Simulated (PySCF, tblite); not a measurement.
# C₉H₁₄F₆O₄S₂: electronic excitations, NMR shifts, part 2 of 2

tblite 0.8.0 and PySCF 2.14.0. Atoms count from 0. The steps go on from the part before.

## Step 5: NMR shifts: GIAO B97-D/pcSseg-1

Job settings and geometry (Å):

```
{"job": {"kind": "nmr", "basis": "pcSseg-1", "pop": false, "xc": "B97-D"}, "charge": 0, "multiplicity": 1}
C     -3.362709     0.678072    -1.376054
C     -2.770467    -0.080629    -0.202407
C     -3.741768    -0.233787     0.950186
C     -2.134065    -1.386611    -0.626216
S     -1.426495     1.051854     0.401763
O     -0.618422     1.515580    -0.710595
O     -2.012025     2.078519     1.220794
C     -0.176082     0.174836     1.435380
C      1.095901     0.902450     1.108060
S      1.480070     0.616440    -0.676308
O      0.808084    -0.526489    -1.213276
O      1.815917     1.753533    -1.456990
C      3.270657    -0.167737    -0.513353
C      3.157297    -1.630671    -0.153548
F      4.307457    -2.164337     0.290581
F      2.261206    -1.833196     0.833113
F      2.773698    -2.379029    -1.181145
C      4.188339     0.590933     0.415648
F      5.473710     0.528279     0.055105
F      4.131133     0.145142     1.684698
F      3.873865     1.891325     0.480849
H     -2.602445     0.816310    -2.140519
H     -3.705102     1.658629    -1.053270
H     -4.202329     0.131353    -1.800914
H     -4.600714    -0.826275     0.641673
H     -3.263880    -0.728786     1.792546
H     -4.085970     0.743694     1.277707
H     -2.826052    -1.943970    -1.254420
H     -1.227733    -1.198485    -1.197073
H     -1.888029    -2.006412     0.233289
H     -0.111597    -0.866199     1.135936
H     -0.455524     0.276526     2.480416
H      1.926730     0.537620     1.701202
H      0.988821     1.979429     1.210395
H      3.651664    -0.078378    -1.533033
```

With the program's defaults for keys left out, this is: GIAO B97-D/pcSseg-1 NMR shielding, non-relativistic, gas phase.

Standard output:

```text
start: PBE on a coarse grid of 30697 points
cycle   1  E = -2044.6859467983  dE =  4.492e+00  |g| = 2.198e+00  |ddm| = 5.734e+00
cycle   2  E = -2039.3180723700  dE =  5.368e+00  |g| = 5.703e+00  |ddm| = 7.811e+00
cycle   3  E = -2045.3206756500  dE = -6.003e+00  |g| = 9.468e-01  |ddm| = 7.076e+00
cycle   4  E = -2045.5024468364  dE = -1.818e-01  |g| = 4.041e-01  |ddm| = 1.312e+00
cycle   5  E = -2045.5267889158  dE = -2.434e-02  |g| = 1.983e-01  |ddm| = 3.973e-01
cycle   6  E = -2045.5335516725  dE = -6.763e-03  |g| = 7.150e-02  |ddm| = 2.070e-01
cycle   7  E = -2045.5344355160  dE = -8.838e-04  |g| = 2.228e-02  |ddm| = 6.962e-02
cycle   8  E = -2045.5345241620  dE = -8.865e-05  |g| = 7.445e-03  |ddm| = 2.414e-02
final grid: 280340 points
cycle   9  E = -2046.6810329824  dE =  2.354e-03  |g| = 2.650e-01  |ddm| = 4.732e-01
cycle  10  E = -2046.6406629694  dE =  4.037e-02  |g| = 5.412e-01  |ddm| = 6.165e-01
cycle  11  E = -2046.6902094761  dE = -4.955e-02  |g| = 8.396e-02  |ddm| = 5.006e-01
cycle  12  E = -2046.6914181964  dE = -1.209e-03  |g| = 2.725e-02  |ddm| = 9.446e-02
cycle  13  E = -2046.6915316582  dE = -1.135e-04  |g| = 8.192e-03  |ddm| = 2.383e-02
cycle  14  E = -2046.6915444775  dE = -1.282e-05  |g| = 2.596e-03  |ddm| = 8.374e-03
cycle  15  E = -2046.6915457948  dE = -1.317e-06  |g| = 5.863e-04  |ddm| = 2.460e-03
cycle  16  E = -2046.6915467179  dE = -9.231e-07  |g| = 3.132e-04  |ddm| = 8.064e-04
cycle  17  E = -2046.6915448798  dE =  1.838e-06  |g| = 7.789e-05  |ddm| = 3.448e-04
converged SCF energy = -2046.6915448798

GIAO shielding tensors (ppm)
atom      isotropic    diamagn.    paramagn.     s11        s22        s33       span
  0 C      158.899     247.901     -89.003    145.354    150.367    180.975     35.621
  1 C      106.845     258.982    -152.137     79.694     85.920    154.921     75.227
  2 C      154.249     246.720     -92.471    139.617    145.424    177.706     38.088
  3 C      157.099     253.726     -96.627    140.151    151.872    179.274     39.123
  4 S      162.754    1059.974    -897.221     21.874    190.116    276.271    254.397
  5 O      106.639     411.542    -304.903     19.930     92.021    207.966    188.036
  6 O      138.198     400.055    -261.857     78.812    110.504    225.277    146.465
  7 C      128.618     262.347    -133.729     99.034    120.776    166.045     67.011
  8 C      120.196     264.026    -143.830     94.332     98.107    168.148     73.816
  9 S      199.833    1056.653    -856.821     50.650    137.836    411.012    360.362
 10 O       96.274     410.722    -314.448     51.903     81.275    155.646    103.743
 11 O       69.213     401.775    -332.562     46.790     66.823     94.026     47.236
 12 C      101.895     266.229    -164.335     82.216     93.242    130.226     48.010
 13 C       48.065     240.841    -192.776     40.139     50.761     53.295     13.155
 14 F      235.128     464.258    -229.130    158.007    224.064    323.314    165.306
 15 F      244.982     484.923    -239.941    170.975    238.363    325.609    154.633
 16 F      227.671     475.592    -247.920    153.490    220.807    308.717    155.227
 17 C       47.973     245.263    -197.290     41.103     49.099     53.718     12.615
 18 F      221.468     462.756    -241.288    142.571    203.804    318.029    175.459
 19 F      244.377     476.879    -232.502    164.879    244.154    324.098    159.218
 20 F      233.919     477.574    -243.656    158.283    235.762    307.712    149.429
 21 H       29.871      32.104      -2.232     24.838     30.443     34.332      9.494
 22 H       30.219      30.116       0.103     26.129     28.568     35.959      9.829
 23 H       30.851      29.451       1.400     27.121     27.980     37.451     10.329
 24 H       30.509      28.427       2.082     26.762     27.844     36.921     10.159
 25 H       30.691      31.857      -1.167     26.539     29.709     35.824      9.284
 26 H       29.740      30.620      -0.879     25.554     28.748     34.919      9.365
 27 H       30.720      33.019      -2.299     26.520     28.729     36.911     10.391
 28 H       28.571      35.831      -7.260     22.359     27.476     35.878     13.520
 29 H       30.917      35.552      -4.634     27.829     29.674     35.249      7.419
 30 H       27.841      38.704     -10.863     24.592     28.044     30.888      6.296
 31 H       28.810      34.455      -5.644     24.058     28.740     33.633      9.574
 32 H       27.486      35.392      -7.906     22.860     26.385     33.211     10.351
 33 H       28.014      35.407      -7.392     23.854     28.741     31.447      7.592
 34 H       28.134      31.147      -3.013     27.220     27.934     29.247      2.027
```

Wall time 46 s (1 thread of Arm Neoverse V1, shared host); peak memory 0.65 GiB.

The references, computed at this level on geometries of the same kind, shield at (ppm): $^{1}$H TMS 31.85, $^{13}$C TMS 181.8, $^{19}$F CFCl3 148.0, $^{17}$O H2O 332.1. Their shielding less the atom's gives the shift. The references are single molecules in the gas phase, so shifts against H2O, NH3, PH3, H3PO4 or CFCl3 are not on the usual liquid scales and can be off by tens of ppm. Atoms listed in one row are averaged.

| atoms | environment | σ (ppm) | δ (ppm) |
| --- | --- | --- | --- |
| C13, C17 | CF3 carbon | 48.0 | 133.7 |
| C12 | sp3 CH bonded to S | 101.9 | 79.9 |
| C1 | fully substituted sp3 carbon bonded to S | 106.8 | 74.9 |
| C8 | sp3 CH2 bonded to S | 120.2 | 61.6 |
| C7 | sp3 CH2 bonded to S | 128.6 | 53.1 |
| C0, C2, C3 | methyl carbon | 156.7 | 25.0 |
| H32, H33 | hydrogen on an sp3 CH2 bonded to S | 27.75 | 4.10 |
| H34 | hydrogen on an sp3 CH bonded to S | 28.13 | 3.72 |
| H30, H31 | hydrogen on an sp3 CH2 bonded to S | 28.33 | 3.52 |
| H21, H22, H23, H24, H25 and 4 more | hydrogen on a methyl carbon | 30.23 | 1.62 |
| S4 | sulfone sulfur | 163 | – |
| S9 | sulfone sulfur | 200 | – |
| O10, O11 | S=O oxygen | 82.7 | 249.4 |
| O5, O6 | S=O oxygen | 122.4 | 209.7 |
| F14, F15, F16, F18, F19, F20 | fluorine of a CF3 group | 234.6 | -86.6 |

## Step 6: Results

The summary covers parts 1 to 2.

| quantity | value |
| --- | --- |
| strongest single infrared mode (GFN2-xTB) | 1308 cm⁻¹, 667 km/mol |
| zero-point energy (GFN2-xTB) | 149.4 kcal/mol |
| lowest singlet (PBE0/6-31G*) | 7.23 eV (172 nm), f = 0.115 |
| brightest single state of those computed | state 5, 7.83 eV, f = 0.132 |
| lowest triplet | 6.00 eV |
| surface potential, least and greatest | -1.67 V and 1.58 V |
| $^{13}$C shifts against TMS (B97-D/pcSseg-1, means over atoms taken as alike) | 133.7, 79.9, 74.9, 61.6, 53.1, 25.0 ppm |
| $^{1}$H shifts against TMS (B97-D/pcSseg-1, means over atoms taken as alike) | 4.10, 3.72, 3.52, 1.62 ppm |
| $^{17}$O shifts against H2O (B97-D/pcSseg-1, means over atoms taken as alike) | 249.4, 209.7 ppm |
| $^{19}$F shifts against CFCl3 (B97-D/pcSseg-1, means over atoms taken as alike) | -86.6 ppm |
| shieldings of S (B97-D/pcSseg-1) | S4 162.8, S9 199.8 ppm |

What this shows: All 99 modes are real, so the xTB geometry is a minimum. The strongest single mode, at 1308 cm⁻¹, is carried by S9, O11, O10. GFN2-xTB is a fitted tight-binding method: band positions and strengths are rough. Its intensities can rank the bands wrongly. The first singlet state (HOMO→LUMO 0.89) lies at 7.23 eV and is bright; of the 6 states computed, the strongest absorption comes from state 5 at 7.83 eV. The lowest triplet lies 1.23 eV below the lowest singlet. The basis of PBE0/6-31G* has no diffuse functions, so Rydberg states are missing and the high states are unreliable. At B97-D/pcSseg-1: The widest tensor belongs to S9: span 360 ppm, with a paramagnetic part of -857 ppm.
